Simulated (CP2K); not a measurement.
**C3H6SSi (SMILES S[SiH2]C1=CC1) at PM3**

What is the energy difference between two shapes of C3H6SSi at PM3? 

The results are computed with CP2K 2026.2.

1 further run of the same task is left out (it didn't finish).

## Step 1: The molecule

The species is C3H6SSi (11 atoms), meant as a singlet with charge 0. SMILES: `S[SiH2]C1=CC1`. Geometry: relaxed at GFN2-xTB. This is one conformer, not always the lowest.

Bond lengths: S1–Si2 2.159 Å, Si2–C3 1.851 Å, C3–C4 1.307 Å, C3–C5 1.521 Å, C4–C5 1.488 Å, S1–H6 1.324 Å, Si2–H7 1.454 Å, Si2–H8 1.459 Å, C4–H9 1.062 Å, C5–H10 1.084 Å, C5–H11 1.084 Å. Some angles: S1–Si2–C3 107.9°, Si2–C3–C4 153.1°, Si2–C3–C5 143.9°, C4–C3–C5 63.0°, C3–C4–C5 65.6°, C3–C5–C4 51.5°, S1–Si2–H7 103.3°, S1–Si2–H8 108.0°, C3–Si2–H7 111.9°, C3–Si2–H8 110.5°.

## Step 2: Energy and gradient at PM3

File calc.inp:

```
&GLOBAL
 PROJECT_NAME calc
 RUN_TYPE ENERGY_FORCE
 PRINT_LEVEL MEDIUM
&END GLOBAL

&FORCE_EVAL
 METHOD Quickstep
 &DFT
  &QS
   METHOD PM3
   EPS_DEFAULT 1.0E-10
   &SE
    &COULOMB
     CUTOFF [angstrom] 50
     RC_RANGE [angstrom] 0
    &END COULOMB
    &EXCHANGE
     CUTOFF [angstrom] 50
     RC_RANGE [angstrom] 0
    &END EXCHANGE
   &END SE
  &END QS
  &POISSON
   PERIODIC NONE
   POISSON_SOLVER ANALYTIC
  &END POISSON
  &SCF
   SCF_GUESS ATOMIC
   EPS_SCF 1.0E-06
   MAX_SCF 100
   ADDED_MOS 8
   &DIAGONALIZATION
    ALGORITHM STANDARD
   &END DIAGONALIZATION
   &MIXING
    METHOD DIRECT_P_MIXING
    ALPHA 0.4
   &END MIXING
  &END SCF
  &PRINT
   &MOMENTS
    PERIODIC F
    REFERENCE COM
    MAX_MOMENT 1
   &END MOMENTS
   &MO ON
    ENERGIES T
    OCCUPATION_NUMBERS T
    NDIGITS 6
    &EACH
     QS_SCF 0
    &END EACH
    ADD_LAST NUMERIC
   &END MO
   &HIRSHFELD OFF
   &END HIRSHFELD
  &END PRINT
 &END DFT
 &SUBSYS
  &CELL
   ABC 17 16.2 15.3
   PERIODIC NONE
  &END CELL
  &COORD
   S     -2.172770    -0.922580    -1.384760
   Si    -0.719440    -1.368890     0.148050
   C      0.384510     0.105150     0.333700
   C      0.883570     1.111050     1.002550
   C      1.367710     1.003500    -0.399990
   H     -2.621370     0.202630    -0.849300
   H     -0.007390    -2.516750    -0.389870
   H     -1.440380    -1.625750     1.390250
   H      0.955960     1.678270     1.897910
   H      1.000040     1.693870    -1.150950
   H      2.369560     0.639490    -0.597590
  &END COORD
  &TOPOLOGY
   &CENTER_COORDINATES
   &END CENTER_COORDINATES
  &END TOPOLOGY
 &END SUBSYS
 &PRINT
  &FORCES ON
  &END FORCES
 &END PRINT
&END FORCE_EVAL
```

Launch:

```console
$ OMP_NUM_THREADS=1 cp2k.psmp calc.inp > calc.out
```

What it wrote:

```text
CP2K| version string:                                       CP2K version 2026.2
[...]
 GLOBAL| Method name                                                        CP2K
[...]
 GLOBAL| Run type                                                   ENERGY_FORCE
[...]
                             - Atoms:                                         11
[...]
                             - Spherical basis functions:                     26
[...]
 Number of electrons:                                                         28
[...]
     1 P_Mix/Diag. 0.40E+00    0.0     0.79364770       -19.2052263442 -1.92E+01
[...]
    17 DIIS/Diag.  0.13E-06    0.0     0.00000040       -25.8748988679 -9.38E-13
  *** SCF run converged in    17 steps ***
  Core-core repulsion energy [eV]:                           1672.09597858223242
  Core Hamiltonian energy [eV]:                             -1050.39577789109376
  Two-electron integral energy [eV]:                        -2651.58401207068027
  Electronic energy [eV]:                                   -2376.18778392643389
  Total energy [eV]:                                         -704.09180534420136
  Atomic reference energy [eV]:                               706.73885351892204
  Heat of formation [kcal/mol]:                                61.04238588286290
[...]
 SE_DIPOLE| Moment [Debye]         -0.57553781      -0.66467135      -1.98399994
 SE_DIPOLE| Derivative [a.u.]       0.00000000       0.00000000       0.00000000
 ENERGY| Total FORCE_EVAL ( QS ) energy [hartree]            -25.874898867907618
 FORCES| Atomic forces [hartree/bohr]
 FORCES|   Atom     x               y               z               |f|
 FORCES|      1 -1.19536586E-02  6.24372736E-03 -9.14130805E-03   1.62922557E-02
 FORCES|      2  1.97363243E-02  3.18695160E-02  1.68188206E-03   3.75235563E-02
 FORCES|      3 -9.45626551E-03 -2.54040211E-02 -1.57227984E-02   3.13367458E-02
 FORCES|      4  6.01343649E-03  5.95256927E-03 -3.95396074E-03   9.33960946E-03
 FORCES|      5 -1.85633823E-02 -1.28973340E-02  2.35606651E-02   3.26503495E-02
 FORCES|      6 -1.07198672E-03 -2.17627231E-03 -3.02012322E-03   3.87381736E-03
 FORCES|      7  7.26751381E-03 -8.54655343E-03  4.00429897E-04   1.12258931E-02
 FORCES|      8 -4.13828626E-05 -3.16670852E-03  9.94922573E-03   1.04411134E-02
 FORCES|      9  9.06496362E-04  4.58971452E-03  7.18931429E-03   8.57749701E-03
 FORCES|     10  3.67279811E-04  3.89388104E-03 -6.69404515E-03   7.75289910E-03
 FORCES|     11  6.79562520E-03 -3.58518852E-04 -4.24928152E-03   8.02280817E-03
 FORCES| Sum    -2.98372438E-16  5.06539255E-16  3.40005801E-16
 FORCES| Total atomic force                                       6.79125963E-16
[...]
```

Wall time 0.2 s (1 thread of Arm Neoverse V2, shared host).

## Step 3: The distorted shape at the same level

File run.inp:

```
&GLOBAL
 PROJECT run
 RUN_TYPE ENERGY_FORCE
 PRINT_LEVEL MEDIUM
&END GLOBAL

&FORCE_EVAL
 METHOD QS
 &DFT
  &QS
   METHOD PM3
   EPS_DEFAULT 1.0E-10
   &SE
    &COULOMB
     CUTOFF [angstrom] 50
     RC_RANGE [angstrom] 0
    &END COULOMB
    &EXCHANGE
     CUTOFF [angstrom] 50
     RC_RANGE [angstrom] 0
    &END EXCHANGE
   &END SE
  &END QS
  &POISSON
   PERIODIC NONE
   POISSON_SOLVER ANALYTIC
  &END POISSON
  &SCF
   SCF_GUESS ATOMIC
   EPS_SCF 1.0E-06
   MAX_SCF 100
   ADDED_MOS 8
   &DIAGONALIZATION
    ALGORITHM STANDARD
   &END DIAGONALIZATION
   &MIXING
    METHOD DIRECT_P_MIXING
    ALPHA 0.4
   &END MIXING
  &END SCF
  &PRINT
   &MOMENTS
    PERIODIC F
    REFERENCE COM
    MAX_MOMENT 1
   &END MOMENTS
   &MO ON
    ENERGIES T
    OCCUPATION_NUMBERS T
    NDIGITS 6
    &EACH
     QS_SCF 0
    &END EACH
    ADD_LAST NUMERIC
   &END MO
   &HIRSHFELD OFF
   &END HIRSHFELD
  &END PRINT
 &END DFT
 # atoms, cell and kinds
 &SUBSYS
  # box in angstrom
  &CELL
   ABC 16.9 16.3 15.3
   PERIODIC NONE
  &END CELL
  &COORD
   S     -2.185259    -1.049382    -1.297227
   Si    -0.710531    -1.408715     0.170853
   C      0.373178     0.053706     0.380297
   C      0.913717     1.140938     0.967268
   C      1.463190     0.959972    -0.453712
   H     -2.534343     0.339243    -0.832954
   H     -0.017947    -2.585103    -0.392932
   H     -1.513686    -1.560409     1.512348
   H      0.966214     1.744971     1.966476
   H      1.016859     1.715779    -1.172078
   H      2.407517     0.620958    -0.570967
  &END COORD
  &TOPOLOGY
   &CENTER_COORDINATES
   &END CENTER_COORDINATES
  &END TOPOLOGY
 &END SUBSYS
 &PRINT
  &FORCES ON
  &END FORCES
 &END PRINT
&END FORCE_EVAL
```

Launch:

```console
$ OMP_NUM_THREADS=1 cp2k.psmp -i run.inp > run.out 2>&1
```

What it wrote:

```text
CP2K| version string:                                       CP2K version 2026.2
[...]
 GLOBAL| Method name                                                        CP2K
[...]
 GLOBAL| Run type                                                   ENERGY_FORCE
[...]
                             - Atoms:                                         11
[...]
                             - Spherical basis functions:                     26
[...]
 Number of electrons:                                                         28
[...]
     1 P_Mix/Diag. 0.40E+00    0.0     0.85045370       -19.3667393721 -1.94E+01
[...]
    17 DIIS/Diag.  0.26E-06    0.0     0.00000064       -25.8390900414 -2.34E-12
  *** SCF run converged in    17 steps ***
  Core-core repulsion energy [eV]:                           1644.78337368919597
  Core Hamiltonian energy [eV]:                             -1048.87986887741749
  Two-electron integral energy [eV]:                        -2598.04180486552514
  Electronic energy [eV]:                                   -2347.90077131018006
  Total energy [eV]:                                         -703.11739762098421
  Atomic reference energy [eV]:                               706.73885351892204
  Heat of formation [kcal/mol]:                                83.51276357220780
[...]
 SE_DIPOLE| Moment [Debye]         -0.85897912      -1.09877628      -1.82111807
 SE_DIPOLE| Derivative [a.u.]       0.00000000       0.00000000       0.00000000
 ENERGY| Total FORCE_EVAL ( QS ) energy [hartree]            -25.839090041412604
 FORCES| Atomic forces [hartree/bohr]
 FORCES|   Atom     x               y               z               |f|
 FORCES|      1 -2.25236417E-02  3.96013193E-02 -4.34718469E-03   4.57654557E-02
 FORCES|      2  8.38462754E-03  2.61253856E-02  2.90010788E-02   3.99236812E-02
 FORCES|      3  4.54806302E-02  4.83415889E-02 -1.61867561E-02   6.83184310E-02
 FORCES|      4 -7.33388068E-03 -2.79597147E-02 -3.17945277E-03   2.90798964E-02
 FORCES|      5 -1.21192959E-01  1.89880453E-02  6.89689284E-02   1.40730211E-01
 FORCES|      6  5.79929079E-03 -3.28395599E-02 -1.27169615E-02   3.56901888E-02
 FORCES|      7  5.47813803E-03 -4.90378425E-03  5.97261712E-03   9.47255253E-03
 FORCES|      8  1.51748381E-02 -3.77233325E-03 -1.34121926E-02   2.06008039E-02
 FORCES|      9 -5.59243411E-04 -2.36461764E-02 -4.66991856E-02   5.23475725E-02
 FORCES|     10  1.56162677E-02 -2.07579109E-02  6.99875966E-03   2.69024407E-02
 FORCES|     11  5.56759327E-02 -1.91768597E-02 -1.43996507E-02   6.06210473E-02
 FORCES| Sum     1.11022302E-16  6.86950496E-16  6.93889390E-16
 FORCES| Total atomic force                                       9.82705155E-16
[...]
```

Run time: 0.2 s. Hardware: 1 thread of Arm Neoverse V2, shared host.

## Step 4: What came out

Level: PM3.

```
                                                  quantity          value
                                 first shape: total energy   -25.87490 Eh
                                first shape: dipole moment         2.17 D
                                  first shape: HOMO energy       -9.19 eV
                                  first shape: LUMO energy       -1.44 eV
                                first shape: HOMO–LUMO gap        7.75 eV
    first shape: heat of formation at this unrelaxed shape  61.0 kcal/mol
                     first shape: largest force on an atom     1.930 eV/Å
                             distorted shape: total energy   -25.83909 Eh
                            distorted shape: dipole moment         2.29 D
                              distorted shape: HOMO energy       -9.08 eV
                              distorted shape: LUMO energy       -1.47 eV
                            distorted shape: HOMO–LUMO gap        7.61 eV
distorted shape: heat of formation at this unrelaxed shape  83.5 kcal/mol
                 distorted shape: largest force on an atom     7.237 eV/Å
                    energy change with the atoms displaced       0.974 eV
```

With the atoms displaced the energy rises by 0.97 eV (22.5 kcal/mol). The first shape isn't relaxed at this level, so the change isn't measured from a minimum. The largest force (first shape) is 1.93 eV/Å: the shape isn't a stationary point for this species at this level.
